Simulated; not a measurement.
# NaVS2: the cost of one run

Computed with an electronic-structure code (DFT PBE+U (U_eff = 6 eV on V d, around-mean-field double counting), plane waves, PAW, unless a step's input says otherwise).

2 further runs of the same task are left out: 2 that didn't finish.

## Step 1: The starting structure

Symmetry: R3m, No. 160, trigonal system. The conventional cell has a = 3.346 Å, b = 3.346 Å, c = 21.020 Å, α = 90.00°, β = 90.00°, γ = 120.00°. Na (site symmetry 3m) has 6 S at 2.80 to 3.07 Å as nearest neighbours. V (site symmetry 3m) is surrounded by 6 S at 2.27 to 2.39 Å. S (site symmetry 3m) is surrounded by 3 V at 2.27 Å and 3 Na at 3.07 Å. S (site symmetry 3m) is surrounded by 3 V at 2.39 Å and 3 Na at 2.80 Å.

As a file:

```xyz
4
Lattice="1.6730 0.9659 7.0067 -1.6730 0.9659 7.0067 0.0000 -1.9318 7.0067" Properties=species:S:1:pos:R:3 pbc="T T T"
Na    0.0000    0.0000   17.4466
V     0.0000    0.0000    0.0000
S     0.0000    0.0000   12.8222
S     0.0000    0.0000    8.4080
```

Magnetic order typed: ferromagnetic.

An earlier series on this cell reached its lowest free state from «random orbitals: single harmonics, first filling», perhaps among other starts.

## Step 2: Random orbitals: single harmonics, second filling

File input.yaml:

```yaml
crystal:
  lattice:
    - [1.67299999, 0.965907, 7.00667088]
    - [-1.67299999, 0.965907, 7.00667088]
    - [0.0, -1.93181399, 7.00667088]
  atoms:
    - { symbol: Na, position: [0.83, 0.83, 0.83] }
    - { symbol: V, position: [0.0, 0.0, 0.0], spin: 0.3 }
    - { symbol: S, position: [0.61, 0.61, 0.61] }
    - { symbol: S, position: [0.4, 0.4, 0.4] }
basis:
  ecutwfc: 420
  ecutrho_ratio: 4
kpoints:
  mp_grid: { grid: [7, 7, 7] }
hamiltonian:
  xc: pbe
  hubbard:
    sites:
      - { site: 1, l: d, u_eff: 6.0, starting_ns: [{ spin: up, occupation_matrix: s1up }, { spin: down, occupation_matrix: s1down }] }
    double_counting: amf
    occupation_matrices:
      s1up:
        matrix:
          - [0.97, 0.0, 0.0, 0.0, 0.0]
          - [0.0, 0.02, 0.0, 0.0, 0.0]
          - [0.0, 0.0, 0.02, 0.0, 0.0]
          - [0.0, 0.0, 0.0, 0.02, 0.0]
          - [0.0, 0.0, 0.0, 0.0, 0.02]
      s1down:
        matrix:
          - [0.02, 0.0, 0.0, 0.0, 0.0]
          - [0.0, 0.02, 0.0, 0.0, 0.0]
          - [0.0, 0.0, 0.97, 0.0, 0.0]
          - [0.0, 0.0, 0.0, 0.02, 0.0]
          - [0.0, 0.0, 0.0, 0.0, 0.02]
    ns_hold: { iters: 12 }
scf:
  occupations: { method: gaussian, width: 0.05 }
  lower_state_search: "off"
  max_iter: 150
output:
  forces: true
  stress: true
  eigenvalues: true
  populations: true
  hubbard: { sites: [{ site: 1, l: d }] }
magnetization:
  spin_polarized: true
```

The typed matrices put 0.97 on the chosen orbitals and 0.02 on the others, and are held for 12 cycles.

Launch:

```bash
> dft run input.yaml --threads 2 --pin off --max-ram 3072MiB --backend cpu --events-out ev --progress --plain --runs-dir out
```

What time and memory should one allow on 2 threads of Arm Neoverse V2, shared host?

About 87 s, with a peak of 0.66 GiB.
